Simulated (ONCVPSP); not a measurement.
**Pseudopotential generation for phosphorus: ONCV, PBEsol**

Task: generate the file, and judge it by its errors in other configurations, its logarithmic derivatives, its ghosts and its cutoff.

Method: ONCVPSP 4.0.1, PBEsol, scalar-relativistic.

### Step 1. Starting point

The settings as typed:

```json
{
 "element": "phosphorus (P, Z = 15)",
 "type": "optimised norm-conserving Vanderbilt (ONCV)",
 "frozen core": "[Ne]",
 "valence charge": "5",
 "reference configuration": "3s2 3p3",
 "partial waves": "3s: rc 1.65 bohr, ncon 4, nbas 7, qcut 5 1/bohr, 2 projectors, debl 2.7 Ha; 3p: rc 1.30 bohr, ncon 4, nbas 7, qcut 5.3 1/bohr, 1 projector; d scattering state at 0.03 Ha: rc 1.65 bohr, ncon 3, nbas 6, qcut 6.1 1/bohr, 1 projector",
 "local potential": "polynomial inside 1.00 bohr (lpopt 5, dvloc0 1 Ha)",
 "core correction": "Teter function, fcfact 4.5, rcfact 1.45"
}
```

The outer shells as boxes (Hund's rule for the drawing; the calculation is spin-unpolarised):

```
[Ne] core
3s [↑↓]
3p [↑ ][↑ ][↑ ]
```

An earlier all-electron run gives the scale for the radii.

All-electron outer shells of the reference configuration (PBEsol, scalar-relativistic, ld1.x):

| shell | level (eV) | outermost node (bohr) | outermost maximum (bohr) |
| --- | --- | --- | --- |
| 2s | -173.57 | 0.14 | 0.42 |
| 2p | -124.33 | – | 0.36 |
| 3s | -13.92 | 0.66 | 1.58 |
| 3p | -5.48 | 0.64 | 1.83 |

### Step 2. Generation

P.dat

```
# ATOM AND REFERENCE CONFIGURATION
# atsym  z   nc   nv     iexc    psfile
  P 15.00    3    2  -116133      upf
#
#   n    l    f
    1    0    2.00
    2    0    2.00
    2    1    6.00
    3    0    2.00
    3    1    3.00
#
# PSEUDOPOTENTIAL AND OPTIMIZATION
# lmax
    2
#
#   l,   rc,      ep,       ncon, nbas, qcut
    0    1.65    0.00    4    7    5.00
    1    1.30    0.00    4    7    5.30
    2    1.65    0.03    3    6    6.10
#
# LOCAL POTENTIAL
# lloc, lpopt,  rc(5),   dvloc0
    4    5    1.00    1.00
#
# VANDERBILT-KLEINMAN-BYLANDER PROJECTORs
# l, nproj, debl
    0    2    2.70
    1    1    3.50
    2    1    0.80
#
# MODEL CORE CHARGE
# icmod, fcfact, rcfact
    3    4.50    1.45
#
# LOG DERIVATIVE ANALYSIS
# epsh1, epsh2, depsh
   -2.00    5.00    0.02
#
# OUTPUT GRID
# rlmax, drl
    6.00    0.01
#
# TEST CONFIGURATIONS
# ncnf
    4
# nvcnf
#   n    l    f
    2
    3    0    2.00
    3    1    2.00
#
    2
    3    0    2.00
    3    1    1.00
#
    2
    3    0    2.00
    3    1    0.00
#
    2
    3    0    1.00
    3    1    3.00
#
```

Run with:

```bash
$ oncvpsp.x < P.dat > P.out
```

The output, P.out (without the consistency checks and plot data):

```text
ONCVPSP  (Optimized Norm-Conservinng Vanderbilt PSeudopotential)
scalar-relativistic version 4.0.1

#   n    l    f        energy (Ha)
    1    0    2.00    -7.6448628E+01
    2    0    2.00    -6.3785399E+00
    2    1    6.00    -4.5690766E+00
    3    0    2.00    -5.1144803E-01
    3    1    3.00    -2.0137692E-01

Reference configufation results
  iterations    25
  all-electron total energy (Ha)   -3.41313405D+02

Begin loop to  construct optimized pseudo wave functions
and semi-local pseudopoentials for all angular momenta

   Wellstate for l =  0  n =  5
     eigenvalue =   2.1886
     asymptotic potential =   2.6886
     half-point radius =  3.5841

Calculating optimized projector #   1

 for l=   0

    Fraction of norm inside rc  0.416997
    Optimizing pswf for qcut=   5.00 a_B^-1,  ecut=  12.49 Ha
    Residual kinetic energy error=  1.81D-04 Ha

    Energy error per electron        Cutoff
         Ha          eV             Ha
         0.01000     0.27211        7.17
         0.00100     0.02721       10.39
         0.00010     0.00272       14.95
         0.00001     0.00027       38.79

Calculating optimized projector #   2

 for l=   0

    Fraction of norm inside rc  0.102087
    Optimizing pswf for qcut=   5.00 a_B^-1,  ecut=  12.49 Ha
    Residual kinetic energy error=  7.07D-04 Ha

    Energy error per electron        Cutoff
         Ha          eV             Ha
         0.01000     0.27211        8.92
         0.00100     0.02721       12.01
         0.00010     0.00272       22.31
         0.00001     0.00027       43.72

Calculating optimized projector #   1

 for l=   1

    Fraction of norm inside rc  0.118213
    Optimizing pswf for qcut=   5.29 a_B^-1,  ecut=  13.99 Ha
    Residual kinetic energy error=  1.99D-03 Ha

    Energy error per electron        Cutoff
         Ha          eV             Ha
         0.01000     0.27211        3.19
         0.00100     0.02721       37.87
         0.00010     0.00272       82.33
         0.00001     0.00027      110.84

   Wellstate for l =  2  n =  3
     eigenvalue =   0.0300
     asymptotic potential =   0.5300
     half-point radius = 55.4530

Calculating optimized projector #   1

 for l=   2

    Fraction of norm inside rc  0.000706
    Optimizing pswf for qcut=   6.11 a_B^-1,  ecut=  18.65 Ha
    Residual kinetic energy error=  3.76D-07 Ha

    Energy error per electron        Cutoff
         Ha          eV             Ha
         0.01000     0.27211        0.07
         0.00100     0.02721        1.61
         0.00010     0.00272        6.63
         0.00001     0.00027       12.34

Construct Vanderbilt / Kleinmman-Bylander projectors

B matrix Hermiticity error, ll=   0
   1   2   -1.4161E-04

  Orthonormal projector coefficients  7.7919E+00  7.2739E-01

Model core correction analysis
  based on d2Exc/dn_idn_j

d2excae - all-electron derivatives

   -3.594045D-02   -2.851755D-02
   -2.851907D-02   -2.687498D-02

d2excps - pseudofunction derivatives with no core correction

   -3.866743D-02   -3.017565D-02
   -3.017786D-02   -2.784698D-02

rms 2nd derivative error    1.862935E-03

rmatch, rhocmatch    1.0471    1.1587

Teter function model core charge with specified parameters

d2excps - pseudofunction derivatives with core correction

   -3.395741D-02   -2.740716D-02
   -2.740824D-02   -2.624592D-02

rms 2nd derivative error    1.303366E-03

Pseudoatom total energy   -6.442981

Diagnostic tests using Vanderbilt-Kleinman-Bylander pseudopotentials
  1 or more projectors used as specified by nproj input data

   l    rcore       rmatch      e in        delta e   norm test  slope test

   0   1.6596935   1.7100854  -0.5114480  -0.0000033   1.0000288   1.0000541
   0   1.6596935   1.7100854   2.1885520   0.0000035   1.0002315   1.0002315

   1   1.3064977   1.3461658  -0.2013769   0.0000058   1.0000165   1.0000090

   2   1.6596935   1.7100854   0.0300000  -0.0000870   1.0000086   1.0000086

 Testing for bound ghosts
   n   l    E NL Schr. Eq   E Basis Diag.   E Cutoff

   1   0       -0.511451       -0.507312     67.83

   2   1       -0.201371       -0.126923     88.85

 Testing for highly-localized positive-energy ghosts
       l    <radius>/rc     E Basis Diag.   E Cutoff

       0        0.997506        5.155534     67.83  WARNING - GHOST(+)

Test configuration 0

   n   l     f        eae           eps        diff
   1   0  2.0000  -76.44862841
   2   0  2.0000   -6.37853986
   2   1  6.0000   -4.56907659
   3   0  2.0000   -0.51144803   -0.51145136   -3.34D-06
   3   1  3.0000   -0.20137692   -0.20137115    5.77D-06

    Total energies and differences
      AE_ref= -3.41313405D+02  AE_tst= -3.41313405D+02  dif=  0.00D+00
      PS_ref= -6.44298068D+00  PS_tst= -6.44298068D+00  dif= -2.66D-15
      PSP excitation error=  2.66D-15

Test configuration 1

   n   l     f        eae           eps        diff
   1   0  2.0000  -76.84685028
   2   0  2.0000   -6.76886262
   2   1  6.0000   -4.96014388
   3   0  2.0000   -0.85361955   -0.85332759    2.92D-04
   3   1  2.0000   -0.52112793   -0.52082685    3.01D-04

    Total energies and differences
      AE_ref= -3.41313405D+02  AE_tst= -3.40957002D+02  dif=  3.56D-01
      PS_ref= -6.44298068D+00  PS_tst= -6.08669279D+00  dif=  3.56D-01
      PSP excitation error=  1.15D-04

Test configuration 2

   n   l     f        eae           eps        diff
   1   0  2.0000  -77.33751556
   2   0  2.0000   -7.24264896
   2   1  6.0000   -5.43541786
   3   0  2.0000   -1.24568710   -1.24520202    4.85D-04
   3   1  1.0000   -0.89082118   -0.89029908    5.22D-04

    Total energies and differences
      AE_ref= -3.41313405D+02  AE_tst= -3.40254658D+02  dif=  1.06D+00
      PS_ref= -6.44298068D+00  PS_tst= -5.38476130D+00  dif=  1.06D+00
      PSP excitation error=  5.28D-04

Test configuration 3

   n   l     f        eae           eps        diff
   1   0  2.0000  -77.91121725
   2   0  2.0000   -7.78884826
   2   1  6.0000   -5.98397377
   3   0  2.0000   -1.67407012   -1.67470102   -6.31D-04

    Total energies and differences
      AE_ref= -3.41313405D+02  AE_tst= -3.39162989D+02  dif=  2.15D+00
      PS_ref= -6.44298068D+00  PS_tst= -4.29317849D+00  dif=  2.15D+00
      PSP excitation error=  6.14D-04

Test configuration 4

   n   l     f        eae           eps        diff
   1   0  2.0000  -76.90217550
   2   0  2.0000   -6.82328011
   2   1  6.0000   -5.01397400
   3   0  1.0000   -0.87891771   -0.87858147    3.36D-04
   3   1  3.0000   -0.54297870   -0.54266963    3.09D-04

    Total energies and differences
      AE_ref= -3.41313405D+02  AE_tst= -3.40622769D+02  dif=  6.91D-01
      PS_ref= -6.44298068D+00  PS_tst= -5.75245775D+00  dif=  6.91D-01
      PSP excitation error=  1.13D-04
```

It took 2.4 s on 1 thread of Intel Xeon 6975P-C, shared host.

Partial waves on a coarse radial grid (AE all-electron, PS pseudo):

| r (bohr) | 3s AE | 3s PS | 3p AE | 3p PS |
| --- | --- | --- | --- | --- |
| 0.082 | 0.1636 | 0.0114 | -0.1001 | 0.0050 |
| 0.165 | -0.0852 | 0.0259 | -0.2272 | 0.0190 |
| 0.248 | -0.2908 | 0.0461 | -0.2909 | 0.0397 |
| 0.330 | -0.3726 | 0.0735 | -0.2900 | 0.0652 |
| 0.413 | -0.3506 | 0.1099 | -0.2420 | 0.0967 |
| 0.495 | -0.2610 | 0.1546 | -0.1659 | 0.1348 |
| 0.578 | -0.1328 | 0.2082 | -0.0737 | 0.1802 |
| 0.660 | 0.0085 | 0.2683 | 0.0227 | 0.2287 |
| 0.742 | 0.1496 | 0.3338 | 0.1181 | 0.2761 |
| 0.825 | 0.2830 | 0.4037 | 0.2095 | 0.3201 |
| 0.908 | 0.4019 | 0.4747 | 0.2935 | 0.3609 |
| 0.990 | 0.5028 | 0.5430 | 0.3679 | 0.4016 |
| 1.072 | 0.5871 | 0.6067 | 0.4336 | 0.4458 |
| 1.155 | 0.6557 | 0.6638 | 0.4911 | 0.4936 |
| 1.238 | 0.7088 | 0.7113 | 0.5400 | 0.5401 |
| 1.320 | 0.7469 | 0.7473 | 0.5798 | 0.5798 |
| 1.402 | 0.7724 | 0.7723 | 0.6119 | 0.6119 |
| 1.485 | 0.7870 | 0.7869 | 0.6372 | 0.6372 |
| 1.568 | 0.7918 | 0.7918 | 0.6559 | 0.6559 |
| 1.650 | 0.7886 | 0.7886 | 0.6686 | 0.6686 |
| 1.733 | 0.7786 | 0.7786 | 0.6762 | 0.6762 |
| 1.815 | 0.7633 | 0.7632 | 0.6792 | 0.6792 |
| 1.898 | 0.7434 | 0.7433 | 0.6784 | 0.6783 |
| 1.980 | 0.7204 | 0.7203 | 0.6741 | 0.6741 |
| 2.062 | 0.6948 | 0.6948 | 0.6671 | 0.6671 |
| 2.145 | 0.6672 | 0.6672 | 0.6575 | 0.6575 |

Densities times 4π (e/bohr³); a dash where the program caps the true core:

| r (bohr) | pseudo valence | true core | model core |
| --- | --- | --- | --- |
| 0.082 | 0.04953 | – | 5.166 |
| 0.248 | 0.1459 | – | 4.791 |
| 0.413 | 0.3062 | – | 4.12 |
| 0.578 | 0.5512 | – | 3.276 |
| 0.742 | 0.8203 | – | 2.405 |
| 0.908 | 1.02 | 3.136 | 1.611 |
| 1.072 | 1.159 | 0.9698 | 0.9869 |
| 1.238 | 1.231 | 0.2973 | 0.5398 |
| 1.402 | 1.178 | 0.09331 | 0.2633 |
| 1.568 | 1.035 | 0.02905 | 0.1094 |
| 1.733 | 0.8604 | 0.009169 | 0.03756 |
| 1.898 | 0.69 | 0.002921 | 0.00969 |
| 2.062 | 0.5411 | 0.0009443 | 0.001497 |

### Step 3. Transferability, from the output's test configurations

The tests as a table, with energies relative to 3s2 3p3.

| valence configuration | charge | ΔE all-electron (eV) | error AE − PS (meV) |
| --- | --- | --- | --- |
| 3s2 3p2 | +1 | 9.698 | +3.1 |
| 3s2 3p1 | +2 | 28.810 | +14 |
| 3s2 3p0 | +3 | 58.516 | +17 |
| 3s1 3p3 | +1 | 18.793 | +3.1 |

### Step 4. Does it scatter like the atom?

Taken from the files of the generation run. The phase is arctan(r·R′/R) of the radial function R, unwrapped, with energies in Ha. A pole is an energy at which the radial function vanishes at the test radius. The pseudo phase is shifted by a multiple of π to meet the all-electron one at the reference energy. Levels narrower than the energy grid can be missing from the poles. The last column is the largest difference on the grid between −0.5 and +0.5 Ha.

```tsv
channel	radius (bohr)	reference (Ha)	poles AE	poles PS	window around the reference with phases within 0.05 rad (Ha)	largest difference near zero (rad)
s	1.68	-0.51	1.72	1.72	below 4.2	0.000
p	1.32	-0.20	none	3.12	below 1.0	0.018
d	1.68	0.03	2.41	2.55	below 3.2	0.001
```

Phases (rad) along the scan:

| E (Ha) | p AE | p PS | d AE | d PS |
| --- | --- | --- | --- | --- |
| -1.98 | 0.975 | 0.932 | 1.167 | 1.168 |
| -1.62 | 0.876 | 0.840 | 1.114 | 1.115 |
| -1.26 | 0.742 | 0.714 | 1.038 | 1.039 |
| -0.90 | 0.556 | 0.538 | 0.925 | 0.925 |
| -0.54 | 0.298 | 0.292 | 0.736 | 0.737 |
| -0.18 | -0.030 | -0.030 | 0.399 | 0.399 |
| 0.18 | -0.377 | -0.385 | -0.156 | -0.156 |
| 0.54 | -0.673 | -0.701 | -0.722 | -0.719 |
| 0.90 | -0.895 | -0.942 | -1.074 | -1.069 |
| 1.26 | -1.053 | -1.116 | -1.274 | -1.266 |
| 1.62 | -1.167 | -1.244 | -1.399 | -1.388 |
| 1.98 | -1.253 | -1.343 | -1.488 | -1.473 |
| 2.34 | -1.318 | -1.423 | -1.559 | -1.538 |
| 2.70 | -1.371 | -1.494 | -1.622 | -1.594 |
| 3.06 | -1.413 | -1.560 | -1.687 | -1.645 |
| 3.42 | -1.450 | -1.626 | -1.762 | -1.697 |
| 3.78 | -1.481 | -1.701 | -1.863 | -1.756 |
| 4.14 | -1.509 | -1.793 | -2.028 | -1.828 |
| 4.50 | -1.534 | -1.924 | -2.362 | -1.930 |
| 4.86 | -1.557 | -2.139 | -3.091 | -2.092 |

### Step 5. Plane-wave cutoff and ghosts

From the same output: the cutoffs (Ha) at which the residual kinetic energy of the hardest occupied pseudo-wave falls to 1 and 0.1 mHa per electron are 38 Ha and 82 Ha.

The program's own ghost test: no bound ghost flagged; GHOST(+) flagged for s at 140.3 eV.

Cutoff (Ha) at which the first wave of each channel reaches a given error (Ha per electron):

| error | s | p | d |
| --- | --- | --- | --- |
| 1.0e-02 | 7.2 | 3.2 | 0.1 |
| 3.2e-03 | 8.9 | 4.4 | 0.4 |
| 1.0e-03 | 10.4 | 37.9 | 1.6 |
| 3.2e-04 | 11.8 | 73.1 | 3.8 |
| 1.0e-04 | 15.0 | 82.3 | 6.6 |
| 3.2e-05 | 31.6 | 89.6 | 9.6 |
| 1.0e-05 | 38.8 | 110.8 | 12.3 |

### Step 6. Results

| quantity | value |
| --- | --- |
| cutoffs for 1 and 0.1 mHa per electron, occupied waves | 38 Ha and 82 Ha |
| bound ghosts | none found |
| GHOST(+) flags | s at 140 eV |
| largest test error (AE − PS) | +17 meV, for 3s2 3p0 |
| largest phase difference near zero energy, channels read | 0.018 rad |
| rms error of d²Exc/dn², without and with the model core | 1.86 and 1.30 mHa |

What this shows: The worst unpolarised test, 3s2 3p0, is off by 17 meV on 58.5 eV; by total energies transferability rates as good. By its cutoff, 38 Ha for the looser tolerance, it is hard. At the looser tolerance the 3p wave is the slowest; 3s needs 10 Ha. The program's ghost test flags no bound state. Near zero energy the phases of the channels with partial waves agree within 0.018 rad. The program also flags highly localised states, GHOST(+) (s).
